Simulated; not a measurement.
# Sc2SiB2: from a guess to a relaxed structure, part 2 of 2

Aim: relax a trial structure of Sc2SiB2 and see where it ends.

DFT PBE, scalar-relativistic, plane waves, PAW. The steps go on from the part before.

### 4 Relaxation on the finer mesh

The end of the coarse run is made exact in the group found at a tolerance of 0.06 Å and reduced to its primitive cell.

Input file input.yaml:

```yaml
crystal:
  lattice:
    - [4.2044814702, 0.0, 0.0]
    - [-2.1022407351, 3.6411877629, 0.0]
    - [0.0, 0.0, 4.6826773541]
  atoms:
    - { symbol: Sc, position: [0.3333333333, 0.6666666667, 0.0] }
    - { symbol: Sc, position: [0.6666666667, 0.3333333333, 0.0] }
    - { symbol: Si, position: [0.0, 0.0, 0.5] }
    - { symbol: B, position: [0.3333333333, 0.6666666667, 0.5] }
    - { symbol: B, position: [0.6666666667, 0.3333333333, 0.5] }
basis:
  ecutwfc: 420
kpoints:
  mp_grid: { grid: [12, 12, 8] }
hamiltonian:
  xc: pbe
scf:
  occupations: { method: gaussian, width: 0.1 }
output:
  forces: true
  stress: true
  eigenvalues: true
relax:
  adjacent_minimum: "off"
  f_tol: 0.01
  max_steps: 80
  cell: { stress_tol: 0.05 }
```

Run with:

```
dft run input.yaml --threads 1 --pin off --max-ram 2048MiB --backend cpu --events-out ev --progress --plain --runs-dir out
```

What it wrote:

```text
Warning: RAYON_NUM_THREADS=1 ignored (pool sized by the plan → 1); use --threads N
Engine: dft, aarch64-unknown-linux-gnu
Pseudopotentials: kind: paw
Pseudopotential: Sc, paw, valence charge 11, recommended cutoff 420 eV (normal), Sc.paw
Pseudopotential: Si, paw, valence charge 4, recommended cutoff 420 eV (normal), Si.paw
Pseudopotential: B, paw, valence charge 3, recommended cutoff 420 eV (normal), B.paw
Functional definition: PBE
  parameter kappa = 0.804
  parameter beta = 0.06672455060314922
  exchange = pbe_x(kappa = kappa, mu = beta*pi^2/3)
  correlation = pbe_c(beta = beta)
Crystal: 5 atoms, lattice volume = 71.689 Å³
Basis set: ecut = 420 eV, 1413 PW (Γ), exchange–correlation on 60×60×64 points (8 copies of the dense FFT grid, shifted against one another)
Bands: 21, of which v1, the nominal top of the filled ones, is band 16 counted from 1 (15 counted from 0)
Symmetry: 24 space group operations
Space group: P6/mmm (ITA 191), of the structure as read, at distance tolerance 4.2e-5 Å
k-points: 95 of 1152
Non-local potential: Sc, projectors of the file, l = 0: 3, l = 1: 2, l = 2: 3, l = 3: 1
Non-local potential: Si, projectors of the file, l = 0: 2, l = 1: 2, l = 2: 2
Non-local potential: B, projectors of the file, l = 0: 2, l = 1: 2, l = 2: 1
PAW form: soft (Blöchl's): semilocal exchange-correlation on the pseudo side does not see the compensation charge
PAW one-centre angular grid: Sc, 590 points (default); XC on 64 Gauss nodes
PAW one-centre angular grid: Si, 110 points (default); XC on 64 Gauss nodes
PAW one-centre angular grid: B, 110 points (default); XC on 64 Gauss nodes
Initial density: superposition of atomic densities (neutral atoms: chi_scale 0, normalization atom), corrected by the library's trained network
Initial wavefunctions: pseudopotential atomic-orbital guess
Functional: x = pbe(κ = 0.804, μ = 0.2195149727645171), c = pbe(β = 0.06672455060314922)
SCF iter   1: F=—  HF=-5212.684519 eV  |F-HF|=—  |Δ(HF+E_count)|=         —  Δρ=6.68e-3  dr2=5.57e-2  ethr=1.77e-3  ⟨swp⟩=5.1  Hψ=9341  notcnv=0
preconditioner: auto → Kerker (q_TF=auto, 2.385 Å⁻¹)  [metal: Δε(μ)=0.008 eV  Ē_g=5.076 eV  σ=0.100 eV  W_gap=0.04  n_scr=20 (ndim 8)  ℏωp=17.5 eV  f_vac=0.000  D(μ)=4.63/eV (n_scr^D=52)]
SCF iter   2: F=—  HF=-5212.679096 eV  |F-HF|=—  |Δ(HF+E_count)|=   5.42e-3  Δρ=3.96e-3  dr2=1.62e-2  ethr=1.74e-4  ⟨swp⟩=1.0  Hψ=2756  notcnv=0
SCF iter   3: F=—  HF=-5212.676778 eV  |F-HF|=—  |Δ(HF+E_count)|=   2.32e-3  Δρ=6.74e-4  dr2=3.14e-4  ethr=5.07e-5  ⟨swp⟩=2.3  Hψ=2589  notcnv=0
SCF iter   4: F=—  HF=-5212.676781 eV  |F-HF|=—  |Δ(HF+E_count)|=   2.98e-6  Δρ=1.41e-4  dr2=3.26e-5  ethr=9.82e-7  ⟨swp⟩=2.2  Hψ=2649  notcnv=0
SCF iter   5: F=—  HF=-5212.676781 eV  |F-HF|=—  |Δ(HF+E_count)|=   3.55e-8  Δρ=3.05e-5  dr2=9.53e-7  ethr=1.02e-7  ⟨swp⟩=1.6  Hψ=2196  notcnv=0
SCF iter   6: F=—  HF=-5212.676781 eV  |F-HF|=—  |Δ(HF+E_count)|=   1.42e-7  Δρ=1.04e-5  dr2=1.35e-7  ethr=3.13e-10  ⟨swp⟩=5.9  Hψ=7649  notcnv=0
SCF iter   7: F=-5212.676781 eV  HF=-5212.676781 eV  |F-HF|=1.39e-9  |Δ(HF+E_count)|=   1.10e-8  Δρ=1.81e-6  dr2=3.73e-9  ethr=3.13e-10  ⟨swp⟩=4.5  Hψ=6615  notcnv=0
SCF 1 converged in 7 iterations: F = -5212.676781 eV  dr2 = 3.73e-9
relax step   1: F+E_penalty+E_count = -5212.67678125 eV  Δ(F+E_penalty+E_count) = +0.000e0 eV  max|allowed force component| = 2.220e-16 eV/Å  Δτ_max = 0.0000 Å  P = -0.012 GPa  Ω = 71.689 Å³  (7 SCF iters, dr2 threshold 1.00e-7 eV, accepted)
Crystal: 5 atoms, lattice volume = 71.649 Å³
Initial density: handed on by an earlier stage of this run
Initial wavefunctions: those handed on with the density
iter 1 solved again at ethr=2.44e-6 eV; its pass at ethr=3.10e-3 eV (dr2=7.80e-4 eV) is discarded
SCF iter   1: F=—  HF=-5212.677267 eV  |F-HF|=—  |Δ(HF+E_count)|=         —  Δρ=6.56e-4  dr2=7.98e-4  ethr=2.44e-6  ⟨swp⟩=2.3  Hψ=10878  notcnv=0
preconditioner: auto → Kerker (q_TF=auto, 2.385 Å⁻¹)  [metal: Δε(μ)=0.004 eV  Ē_g=5.111 eV  σ=0.100 eV  W_gap=0.02  n_scr=20 (ndim 8)  ℏωp=17.5 eV  f_vac=0.000  D(μ)=4.81/eV (n_scr^D=58)]
SCF iter   2: F=—  HF=-5212.677183 eV  |F-HF|=—  |Δ(HF+E_count)|=   8.37e-5  Δρ=2.84e-4  dr2=1.42e-4  ethr=2.44e-6  ⟨swp⟩=1.0  Hψ=1996  notcnv=0
SCF iter   3: F=—  HF=-5212.677157 eV  |F-HF|=—  |Δ(HF+E_count)|=   2.64e-5  Δρ=4.20e-5  dr2=1.37e-6  ethr=4.45e-7  ⟨swp⟩=1.2  Hψ=2022  notcnv=0
iter 4 did not close the SCF: its close was put off for the readings that it lacked (scf_convergence_deferred on its scf_iter line)
SCF iter   4: F=-5212.677156 eV  HF=-5212.677156 eV  |F-HF|=3.03e-8  |Δ(HF+E_count)|=   3.58e-7  Δρ=8.23e-6  dr2=6.78e-8  ethr=4.28e-9  ⟨swp⟩=2.0  Hψ=2375  notcnv=0
iter 5 did not close the SCF: its close was put off for the readings that it lacked (scf_convergence_deferred on its scf_iter line)
SCF iter   5: F=-5212.677156 eV  HF=-5212.677156 eV  |F-HF|=1.02e-9  |Δ(HF+E_count)|=   7.92e-9  Δρ=1.82e-6  dr2=3.51e-9  ethr=2.12e-10  ⟨swp⟩=2.0  Hψ=2367  notcnv=0
SCF iter   6: F=-5212.677156 eV  HF=-5212.677156 eV  |F-HF|=1.46e-10  |Δ(HF+E_count)|=  6.90e-10  Δρ=5.23e-7  dr2=2.99e-10  ethr=1.10e-11  ⟨swp⟩=1.1  Hψ=5276  notcnv=0
SCF 2 converged in 6 iterations: F = -5212.677156 eV  dr2 = 2.99e-10
relax step   2: F+E_penalty+E_count = -5212.67715634 eV  Δ(F+E_penalty+E_count) = -3.751e-4 eV  max|allowed force component| = 2.961e-16 eV/Å  Δτ_max = 0.0000 Å  P = +0.154 GPa  Ω = 71.649 Å³  energy of the carried Pulay correction = +2.135e-5 eV  (6 SCF iters, dr2 threshold 5.00e-7 eV, accepted)
Crystal: 5 atoms, lattice volume = 71.837 Å³
iter 1 solved again at ethr=2.76e-6 eV; its pass at ethr=3.10e-3 eV (dr2=8.82e-4 eV) is discarded
SCF iter   1: F=—  HF=-5212.677326 eV  |F-HF|=—  |Δ(HF+E_count)|=         —  Δρ=6.11e-4  dr2=8.76e-4  ethr=2.76e-6  ⟨swp⟩=1.0  Hψ=9408  notcnv=0
preconditioner: auto → Kerker (q_TF=auto, 2.384 Å⁻¹)  [metal: Δε(μ)=0.015 eV  Ē_g=5.098 eV  σ=0.100 eV  W_gap=0.08  n_scr=20 (ndim 8)  ℏωp=17.5 eV  f_vac=0.000  D(μ)=4.83/eV (n_scr^D=58)]
SCF iter   2: F=—  HF=-5212.677249 eV  |F-HF|=—  |Δ(HF+E_count)|=   7.71e-5  Δρ=2.78e-4  dr2=1.86e-4  ethr=2.74e-6  ⟨swp⟩=1.0  Hψ=1995  notcnv=0
SCF iter   3: F=—  HF=-5212.677224 eV  |F-HF|=—  |Δ(HF+E_count)|=   2.46e-5  Δρ=3.20e-5  dr2=9.18e-7  ethr=5.82e-7  ⟨swp⟩=1.6  Hψ=2161  notcnv=0
SCF iter   4: F=—  HF=-5212.677220 eV  |F-HF|=—  |Δ(HF+E_count)|=   3.91e-6  Δρ=6.75e-6  dr2=3.69e-8  ethr=2.87e-9  ⟨swp⟩=2.1  Hψ=2805  notcnv=0
iter 5 did not close the SCF: its close was put off for the readings that it lacked (scf_convergence_deferred on its scf_iter line)
SCF iter   5: F=-5212.677220 eV  HF=-5212.677220 eV  |F-HF|=1.94e-9  |Δ(HF+E_count)|=   1.06e-9  Δρ=1.67e-6  dr2=3.45e-9  ethr=1.15e-10  ⟨swp⟩=2.6  Hψ=3092  notcnv=0
SCF iter   6: F=-5212.677220 eV  HF=-5212.677220 eV  |F-HF|=7.46e-11  |Δ(HF+E_count)|=  9.21e-10  Δρ=4.15e-7  dr2=1.91e-10  ethr=1.08e-11  ⟨swp⟩=1.3  Hψ=5828  notcnv=0
SCF 3 converged in 6 iterations: F = -5212.677220 eV  dr2 = 1.91e-10
relax step   3: F+E_penalty+E_count = -5212.67722026 eV  Δ(F+E_penalty+E_count) = -6.392e-5 eV  max|allowed force component| = 1.110e-16 eV/Å  Δτ_max = 0.0000 Å  P = +0.057 GPa  Ω = 71.837 Å³  energy of the carried Pulay correction = -6.769e-5 eV  (6 SCF iters, dr2 threshold 9.76e-8 eV, accepted)
Crystal: 5 atoms, lattice volume = 71.927 Å³
iter 1 solved again at ethr=4.75e-7 eV; its pass at ethr=3.10e-3 eV (dr2=1.52e-4 eV) is discarded
SCF iter   1: F=—  HF=-5212.677215 eV  |F-HF|=—  |Δ(HF+E_count)|=         —  Δρ=2.52e-4  dr2=1.51e-4  ethr=4.75e-7  ⟨swp⟩=1.0  Hψ=9416  notcnv=0
preconditioner: auto → Kerker (q_TF=auto, 2.384 Å⁻¹)  [metal: Δε(μ)=0.014 eV  Ē_g=5.090 eV  σ=0.100 eV  W_gap=0.08  n_scr=20 (ndim 8)  ℏωp=17.5 eV  f_vac=0.000  D(μ)=4.85/eV (n_scr^D=58)]
SCF iter   2: F=—  HF=-5212.677205 eV  |F-HF|=—  |Δ(HF+E_count)|=   9.98e-6  Δρ=1.16e-4  dr2=3.31e-5  ethr=4.72e-7  ⟨swp⟩=1.0  Hψ=1995  notcnv=0
SCF iter   3: F=—  HF=-5212.677199 eV  |F-HF|=—  |Δ(HF+E_count)|=   5.75e-6  Δρ=1.38e-5  dr2=1.86e-7  ethr=1.03e-7  ⟨swp⟩=1.7  Hψ=2210  notcnv=0
SCF iter   4: F=—  HF=-5212.677195 eV  |F-HF|=—  |Δ(HF+E_count)|=   3.77e-6  Δρ=2.84e-6  dr2=7.30e-9  ethr=5.82e-10  ⟨swp⟩=2.0  Hψ=2738  notcnv=0
iter 5 did not close the SCF: its close was put off for the readings that it lacked (scf_convergence_deferred on its scf_iter line)
SCF iter   5: F=-5212.677195 eV  HF=-5212.677195 eV  |F-HF|=4.78e-10  |Δ(HF+E_count)|=  7.84e-10  Δρ=7.85e-7  dr2=8.69e-10  ethr=2.28e-11  ⟨swp⟩=2.5  Hψ=2663  notcnv=0
SCF iter   6: F=-5212.677195 eV  HF=-5212.677195 eV  |F-HF|=1.27e-11  |Δ(HF+E_count)|=  2.44e-10  Δρ=1.99e-7  dr2=4.18e-11  ethr=2.71e-12  ⟨swp⟩=1.9  Hψ=5785  notcnv=0
SCF 4 converged in 6 iterations: F = -5212.677195 eV  dr2 = 4.18e-11
relax step   4: F+E_penalty+E_count = -5212.67719529 eV  Δ(F+E_penalty+E_count) = +2.497e-5 eV  max|allowed force component| = 2.257e-16 eV/Å  Δτ_max = 0.0000 Å  P = +0.002 GPa  Ω = 71.927 Å³  energy of the carried Pulay correction = -1.105e-4 eV  (6 SCF iters, dr2 threshold 9.70e-9 eV, accepted)
Initial wavefunctions: pseudopotential atomic-orbital guess (no wavefunctions were taken with the density)
iter 1 solved again at ethr=2.54e-7 eV; its pass at ethr=3.10e-3 eV (dr2=8.12e-5 eV) is discarded
SCF iter   1: F=—  HF=-5212.677317 eV  |F-HF|=—  |Δ(HF+E_count)|=         —  Δρ=1.11e-5  dr2=9.86e-9  ethr=2.54e-7  ⟨swp⟩=2.7  Hψ=13965  notcnv=0
eigensolver tolerance schedule: the retry pair's looser diagonalisation over-reported the residual by 8229.37 of it (diagonalisation noise at 2.06 of the residual, at the tolerance the schedule requests for it); recorded, not acted on — ethr = c·dr2/N_el stays at c = 1.0e-1
preconditioner: auto → Kerker (q_TF=auto, 2.384 Å⁻¹)  [metal: Δε(μ)=0.011 eV  Ē_g=5.093 eV  σ=0.100 eV  W_gap=0.06  n_scr=20 (ndim 8)  ℏωp=17.5 eV  f_vac=0.000  D(μ)=4.86/eV (n_scr^D=58)]
SCF iter   2: F=—  HF=-5212.677318 eV  |F-HF|=—  |Δ(HF+E_count)|=   7.40e-7  Δρ=5.82e-6  dr2=2.25e-9  ethr=3.08e-11  ⟨swp⟩=2.9  Hψ=3816  notcnv=0
SCF iter   3: F=—  HF=-5212.677318 eV  |F-HF|=—  |Δ(HF+E_count)|=   3.84e-8  Δρ=2.10e-6  dr2=4.75e-10  ethr=7.03e-12  ⟨swp⟩=2.5  Hψ=3552  notcnv=0
SCF iter   4: F=—  HF=-5212.677318 eV  |F-HF|=—  |Δ(HF+E_count)|=   4.28e-9  Δρ=8.77e-7  dr2=9.49e-11  ethr=1.49e-12  ⟨swp⟩=1.9  Hψ=2713  notcnv=0
iter 5 did not close the SCF: its close was put off for the readings that it lacked (scf_convergence_deferred on its scf_iter line)
SCF iter   5: F=-5212.677318 eV  HF=-5212.677318 eV  |F-HF|=4.09e-11  |Δ(HF+E_count)|=  8.12e-10  Δρ=2.32e-7  dr2=1.41e-11  ethr=1.00e-12  ⟨swp⟩=1.0  Hψ=1995  notcnv=0
SCF iter   6: F=-5212.677318 eV  HF=-5212.677318 eV  |F-HF|=1.82e-12  |Δ(HF+E_count)|=  4.37e-11  Δρ=7.20e-8  dr2=2.75e-12  ethr=1.00e-12  ⟨swp⟩=2.1  Hψ=5981  notcnv=0
SCF 5 converged in 6 iterations: F = -5212.677318 eV  dr2 = 2.75e-12
relax step   5: F+E_penalty+E_count = -5212.67731798 eV  Δ(F+E_penalty+E_count) = -1.227e-4 eV  max|allowed force component| = 2.257e-16 eV/Å  Δτ_max = 0.0000 Å  P = +0.003 GPa  Ω = 71.927 Å³  stress off target by 5.12e-3 GPa  SCF on the basis re-selected at this cell (its energy is not comparable with the rows above)  (6 SCF iters)
basis re-selected at this cell: Δ(F+E_penalty+E_count) = -1.227e-4 eV, ΔP = +0.001 GPa vs the last step (what re-selecting the basis moved, of the pressure what is left beyond the Pulay correction that the steps carried, after the strain that the cell walked since its last selection, with what the two solves' SCF thresholds leave and, on support functions, any second-order correction that the steps lacked; it is no measure of the basis error at this ecutwfc). This SCF's stress stands 5.12e-3 GPa from its target on what of the cell is left free (relax.cell.stress_tol is 5.00e-2 GPa) and its largest allowed force component is 2.26e-16 eV/Å (relax.f_tol is 1.00e-2 eV/Å): within both
SCF converged after 6 iterations
Free energy (F): -5212.677318 eV
Harris-Foulkes:  -5212.677318 eV  (|F-HF|=1.82e-12)
Internal energy: -5212.653034 eV  (E = F + TS)
E sigma→0 (E₀):  -5212.665176 eV
Entropy (-TS):   -0.024284 eV (-4.857 meV/atom)
Fermi energy:    10.595924 eV
--- Per-component energies (eV) ---
  E_band       = -251.528100
  E_kinetic    = 656.440935
  E_local      = -1927.184782  (includes V_loc(G=0)·N_el)
  E_nonlocal   = 225.893025
  E_hartree    = 709.662271
  E_xc         = -326.806303
  E_vxc        = -379.992843  (∫ρ·V_xc dr)
  E_paw        = -2584.244714  (= ΣΔE_a)
  E_vpaw       = -246.008979  (= ΣTr[D̂ρ^β])
  E_aug_tail   = 0.000027  (compensation charges beyond the density's cutoff)
  E_ewald      = -1966.413493
  E_smearing   = -0.024284  (= −TS)
  E_closure    = -0.000000  (closes the sum)
  Σ components = -5212.677318   (vs F -5212.677318, Δ=0.00e0)
--- Forces (eV/Å), atoms counted from 1 ---
  atom   1  Sc     0.00000000     0.00000000     0.00000000
  atom   2  Sc    -0.00000000    -0.00000000    -0.00000000
  atom   3  Si     0.00000000     0.00000000     0.00000000
  atom   4  B      0.00000000     0.00000000     0.00000000
  atom   5  B     -0.00000000    -0.00000000    -0.00000000
  max |Σ_I F_I| component: 4.63e-17 eV/Å
--- Stress (GPa, compression-positive) ---
        0.005116       0.000000      -0.000000
        0.000000       0.005116       0.000000
       -0.000000       0.000000      -0.000663
  P = ⅓ Tr σ = 0.0032 GPa (0.032 kbar)
--- Band table (eV; the first three rows and the last of 95) ---
  k-point 0: bands = ["-38.7001", "-37.9983", "-18.0584", "-18.0584", "-17.1236", "-16.5926", "-16.5197", "-16.5197", "-0.9503", "7.2243", "7.6634", "8.2609", "8.4333", "8.4333", "8.5143", "8.5143", "10.5180", "11.1259", "11.1259", "12.4428", "12.4428"]
  k-point 1: bands = ["-38.7001", "-37.9983", "-18.0582", "-18.0582", "-17.1252", "-16.5926", "-16.5196", "-16.5196", "-0.8806", "6.6926", "7.8934", "8.3587", "8.3587", "8.3725", "8.4506", "8.4506", "10.6934", "11.4022", "11.4022", "12.1703", "12.1703"]
  k-point 2: bands = ["-38.7001", "-37.9983", "-18.0579", "-18.0579", "-17.1291", "-16.5927", "-16.5194", "-16.5194", "-0.6998", "5.8512", "8.0615", "8.0615", "8.2288", "8.4946", "8.4946", "8.6986", "10.6246", "11.7361", "11.7361", "11.9908", "11.9908"]
  k-point 94: bands = ["-38.3587", "-38.3587", "-18.2915", "-17.2860", "-17.2860", "-16.8649", "-16.8649", "-16.2492", "2.0120", "2.9420", "2.9420", "7.2802", "8.2266", "8.2266", "10.9193", "11.1748", "11.2860", "11.2860", "11.4155", "11.4155", "12.9320"]
--- Relaxed structure (4 steps of the walk, 4 accepted, 1 SCFs on fresh bases) ---
  F+E_penalty+E_count = -5212.67731798 eV   max|allowed force component| = 2.257e-16 eV/Å   (the final SCF, on the basis selected at the relaxed cell)
  cell:  # Å, volume = 71.9268 Å³
    - [4.215512694471898, 0.0, 0.0]
    - [-2.107756347235949, 3.6507410833884526, 0.0]
    - [0.0, 0.0, 4.673684185940939]
  atoms:
    - { symbol: Sc, position: [0.33333333333333337, 0.6666666666666667, 0.0] }
    - { symbol: Sc, position: [0.6666666666666666, 0.33333333333333337, 0.0] }
    - { symbol: Si, position: [-1.4200045522722737e-34, 2.642531388884886e-50, 0.5] }
    - { symbol: B, position: [0.33333333333333337, 0.6666666666666667, 0.5] }
    - { symbol: B, position: [0.6666666666666666, 0.33333333333333337, 0.5] }
```

Wall time 43 s (1 thread of Arm Neoverse V1, shared host); peak memory 0.43 GiB.

The steps of the relaxation:

```
step  energy from step 1 (eV/cell)  largest force component (eV/Å)  pressure (GPa)  volume (Å³)
   1                        0.0000                          0.0000           -0.01        71.69
   2                       -0.0004                          0.0000            0.15        71.65
   3                       -0.0004                          0.0000            0.06        71.84
   4                       -0.0004                          0.0000            0.00        71.93
   5                       -0.0005                          0.0000            0.00        71.93
```

Step 1 is the start. Step 5 repeats the geometry before it on a plane-wave basis chosen anew for that cell, so its energy need not be comparable with the rows above.

|  | before | after | change |
| --- | --- | --- | --- |
| a (Å) | 4.204 | 4.216 | +0.3 % |
| b (Å) | 4.204 | 4.216 | +0.3 % |
| c (Å) | 4.683 | 4.674 | -0.2 % |
| volume (Å³/atom) | 14.34 | 14.39 | +0.3 % |
| shortest distance (Å) | 2.341 | 2.337 | -0.2 % |
| space group (0.01 Å) | P6/mmm | P6/mmm | same |

The run keeps the 24 symmetry operations of the start, so it could not have lowered the symmetry.

### 5 The same system, input altered

Input file input.yaml:

```yaml
crystal:
  lattice:
    - [4.2155126945, 0.0, 0.0]
    - [-2.1077563472, 3.6507410834, 0.0]
    - [0.0, 0.0, 4.6736841859]
  atoms:
    - { symbol: Sc, position: [0.3333333333, 0.6666666667, 0.0] }
    - { symbol: Sc, position: [0.6666666667, 0.3333333333, 0.0] }
    - { symbol: Si, position: [0.0, 0.0, 0.5] }
    - { symbol: B, position: [0.3333333333, 0.6666666667, 0.5] }
    - { symbol: B, position: [0.6666666667, 0.3333333333, 0.5] }
basis:
  ecutwfc: 420
  ecutrho_ratio: 2
kpoints:
  mp_grid: { grid: [12, 12, 8] }
hamiltonian:
  xc: pbe
scf:
  occupations: { method: gaussian, width: 0.1 }
  max_iter: 100
output:
  forces: true
  eigenvalues: true
  stress: true
```

Run with:

```
dft run input.yaml --threads 1 --pin off --max-ram 2048MiB --backend cpu --events-out ev --progress --plain --runs-dir out
```

What it wrote, cut to the lines that bear on the results:

```text
Warning: basis.ecutrho_ratio = 2 (ecutrho = 840 eV) is below the records' recommended 1680 eV
settings of this run that can trade accuracy for cost: basis.ecutrho_ratio < 4. Do not mix this run's numbers with those of runs without the same settings; the input reference describes each key
Warning: RAYON_NUM_THREADS=1 ignored (pool sized by the plan → 1); use --threads N
[...]
Pseudopotentials: kind: paw
Pseudopotential: Sc, paw, valence charge 11, recommended cutoff 420 eV (normal), Sc.paw
Pseudopotential: Si, paw, valence charge 4, recommended cutoff 420 eV (normal), Si.paw
Pseudopotential: B, paw, valence charge 3, recommended cutoff 420 eV (normal), B.paw
Functional definition: PBE
[...]
Crystal: 5 atoms, lattice volume = 71.927 Å³
Basis set: ecut = 420 eV, 1413 PW (Γ), exchange–correlation on 48×48×60 points (8 copies of the dense FFT grid, shifted against one another)
[...]
SCF converged after 7 iterations
Free energy (F): -5212.678175 eV
[...]
E sigma→0 (E₀):  -5212.666034 eV
Entropy (-TS):   -0.024282 eV (-4.856 meV/atom)
Fermi energy:    10.595899 eV
[...]
--- Forces (eV/Å), atoms counted from 1 ---
  atom   1  Sc     0.00000000    -0.00000000    -0.00000000
  atom   2  Sc    -0.00000000     0.00000000     0.00000000
  atom   3  Si    -0.00000000    -0.00000000     0.00000000
  atom   4  B     -0.00000000    -0.00000000    -0.00000000
  atom   5  B      0.00000000     0.00000000     0.00000000
[...]
--- Stress (GPa, compression-positive) ---
        0.027647       0.000000       0.000000
        0.000000       0.027647      -0.000000
        0.000000      -0.000000       0.020414
  P = ⅓ Tr σ = 0.0252 GPa (0.252 kbar)
--- Band table (eV; the first three rows and the last of 95) ---
[... band rows left out ...]
[...]
settings of this run that can trade accuracy for cost: basis.ecutrho_ratio < 4. Do not mix this run's numbers with those of runs without the same settings; the input reference describes each key
```

Run time: 13 s. Hardware: 1 thread of Arm Neoverse V1, shared host; peak memory 0.41 GiB.

### 6 Checking the result

The run converged and reported no error, with warnings (cutoff below recommended). Its log warns: «basis.ecutrho_ratio = 2 (ecutrho = 840 eV) is below the records' recommended 1680 eV»

The suspect setting: basis.ecutrho_ratio is 2. What could go wrong: density grid too coarse. Here it did no harm, as the sound run's energy shows (within 1 meV an atom).

The way back: delete basis.ecutrho_ratio (the default then holds).

| run | ending | energy change | pressure (GPa) | gap (eV) | force (eV/Å) | cycles | time |
| --- | --- | --- | --- | --- | --- | --- | --- |
| step 4 | converged | 0 | 0.0 | 0.00 | 0.00 | - | 43 s |
| altered | converged | -0.2 meV/atom | 0.0 | 0.00 | 0.00 | 7 | 13 s |

Changing the numerical grids leaves the energy as it was (-0.2 meV/atom).

### 7 Outcome

The summary covers parts 1 to 2. Changes of volume or cell count from the first structure of part 1.

| quantity | value |
| --- | --- |
| symmetry at the end (tolerance 0.05 Å) | space group P6/mmm (No. 191) |
| conventional cell | a = 4.216 Å, b = 4.216 Å, c = 4.674 Å, α = 90.00°, β = 90.00°, γ = 120.00° |
| volume | 14.39 Å³/atom |
| energy over the elements | +1.32 eV/atom |
| gap on the mesh | none (metal) |

What this shows: The space group P6/mmm (No. 191) is kept, and the volume per atom grows by 99.5 % from the first guess. The formation energy is positive, so the separate elements lie lower. No finished test with a distortion of lower symmetry is shown, so the end may be a saddle point.
